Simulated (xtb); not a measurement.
# GFN2-xTB run of AsN3H6 (SMILES N[As](N)N)

We compute a structure relaxation of AsN3H6. 

Program for the calculation: xtb 6.7.1.

2 further runs of the same task are left out: 2 set aside as unsound or not needed.

## (1) The system as given

AsN3H6: 10 atoms, total charge 0, spin state singlet. SMILES: `N[As](N)N`. All atoms were displaced at random from a relaxed shape. The run starts from this shape.

Bond lengths: N1–As2 1.805 Å, As2–N3 1.933 Å, As2–N4 1.708 Å, N1–H5 1.088 Å, N1–H6 0.994 Å, N3–H7 0.971 Å, N3–H8 1.023 Å, N4–H9 0.942 Å, N4–H10 1.115 Å. Some angles: N1–As2–N3 91.6°, N1–As2–N4 105.6°, N3–As2–N4 91.7°, As2–N1–H5 110.3°, As2–N1–H6 115.8°, As2–N3–H7 102.8°, As2–N3–H8 109.5°, As2–N4–H9 124.2°, As2–N4–H10 120.1°, H5–N1–H6 112.5°.

## (2) A geometry optimisation at GFN2-xTB

The input, xtb.inp:

```
$opt
   engine=inertial
$end
```

The input, coord:

```
$coord
     -2.271337418233     -0.273556753801     -1.915445297182  n
      1.089823953333     -0.227428539099     -1.339267801784  as
      0.751657463331     -2.583293406886      1.430598265387  n
      1.587728992649      2.233618484785      0.688691788859  n
     -2.721904818127      0.816229405010     -3.599984959196  h
     -3.356361467209      0.183908146449     -0.453005146595  h
      2.404260753839     -2.514337300598      2.225114717224  h
      0.202880996740     -4.306345687320      0.749578764594  h
      0.434807084015      2.742162682183      1.945662017915  h
      2.001862472861      4.157057323474     -0.063513695049  h
$end
```

The run is started by

```sh
xtb --gfn2 --input xtb.inp -o normal -P 1 -- coord > run.log
```

Standard output:

```text
* xtb version 6.7.1
[...]
          :  # basis functions                  28          :
[...]
          :  # electrons                        26          :
[...]
          :  Hamiltonian                  GFN2-xTB          :
[...]
          :  net charge                          0          :
          :  unpaired electrons                  0          :
[...]
   *** convergence criteria satisfied after 11 iterations ***
[...]
   *** GEOMETRY OPTIMIZATION CONVERGED AFTER 66 CYCLES ***
[...]
   *** convergence criteria satisfied after 3 iterations ***
[...]
         ::                     SUMMARY                     ::
         :::::::::::::::::::::::::::::::::::::::::::::::::::::
         :: total energy             -14.183476111331 Eh    ::
         :: gradient norm              0.000994193067 Eh/a0 ::
         :: HOMO-LUMO gap              6.449581132780 eV    ::
         ::.................................................::
         :: SCC energy               -14.308266753271 Eh    ::
         :: -> isotropic ES            0.045730174977 Eh    ::
         :: -> anisotropic ES          0.001067034849 Eh    ::
         :: -> anisotropic XC          0.009344534022 Eh    ::
         :: -> dispersion             -0.005297805651 Eh    ::
         :: repulsion energy           0.124790641940 Eh    ::
         :: add. restraining           0.000000000000 Eh    ::
         :: total charge               0.000000000000 e     ::
         :::::::::::::::::::::::::::::::::::::::::::::::::::::
[...]
        13        2.0000           -0.3647826              -9.9262 (HOMO)
        14                         -0.1277648              -3.4767 (LUMO)
[...]
     #   Z          covCN         q      C6AA      α(0)
     1   7 n        2.577    -0.371    29.584     8.078
     2  33 as       2.608     0.165   211.228    26.700
     3   7 n        2.577    -0.357    29.230     8.029
     4   7 n        2.577    -0.371    29.601     8.080
     5   1 h        0.864     0.148     1.414     1.862
     6   1 h        0.865     0.160     1.335     1.809
     7   1 h        0.870     0.160     1.332     1.808
     8   1 h        0.868     0.158     1.345     1.816
     9   1 h        0.865     0.160     1.333     1.808
    10   1 h        0.864     0.148     1.417     1.864
[...]
molecular dipole:
                 x           y           z       tot (Debye)
 q only:       -0.032       0.127      -0.042
   full:       -0.348       0.432       0.143       1.456
molecular quadrupole (traceless):
[...]
          | TOTAL ENERGY              -14.183476111331 Eh   |
          | GRADIENT NORM               0.000994193067 Eh/α |
          | HOMO-LUMO GAP               6.449581132780 eV   |
           -------------------------------------------------
[...]
```

Standard error:

```text
normal termination of xtb
```

It took 0.46 s on 1 thread of Intel Xeon at 2.70GHz, shared host.

The path in brief:

```tsv
step	energy from the first frame kept (eV)
0	0.0000
3	-0.3931
6	-0.6963
9	-0.7002
12	-0.7232
15	-0.7509
18	-0.7694
21	-0.7799
24	-0.7967
27	-0.8030
30	-0.8037
33	-0.8051
36	-0.8068
39	-0.8083
42	-0.8099
45	-0.8110
48	-0.8116
51	-0.8128
54	-0.8134
57	-0.8136
60	-0.8136
63	-0.8138
66	-0.8139
```

After the run. Bond lengths: N1–As2 1.844 Å, As2–N3 1.845 Å, As2–N4 1.842 Å, N1–H5 1.012 Å, N1–H6 1.013 Å, N3–H7 1.015 Å, N3–H8 1.015 Å, N4–H9 1.013 Å, N4–H10 1.011 Å. Some angles: N1–As2–N3 92.8°, N1–As2–N4 105.1°, N3–As2–N4 91.9°, As2–N1–H5 114.8°, As2–N1–H6 113.5°, As2–N3–H7 109.7°, As2–N3–H8 110.7°, As2–N4–H9 113.5°, As2–N4–H10 114.9°, H5–N1–H6 109.2°.

## (3) Outcome

Level: GFN2-xTB.

```
                      quantity          value
       total energy at the end   -14.18348 Eh
                 dipole moment         1.46 D
                   HOMO energy       -9.93 eV
                   LUMO energy       -3.48 eV
                 HOMO–LUMO gap        6.45 eV
             dispersion energy  -13.91 kJ/mol
mean polarisability (D4 model)     61.9 bohr³
```

At the final geometry: Bond lengths: N1–As2 1.844 Å, As2–N3 1.845 Å, As2–N4 1.842 Å, N1–H5 1.012 Å, N1–H6 1.013 Å, N3–H7 1.015 Å, N3–H8 1.015 Å, N4–H9 1.013 Å, N4–H10 1.011 Å. Some angles: N1–As2–N3 92.8°, N1–As2–N4 105.1°, N3–As2–N4 91.9°, As2–N1–H5 114.8°, As2–N1–H6 113.5°, As2–N3–H7 109.7°, As2–N3–H8 110.7°, As2–N4–H9 113.5°, As2–N4–H10 114.9°, H5–N1–H6 109.2°. The optimisation took 66 steps and changed the energy by -0.814 eV.
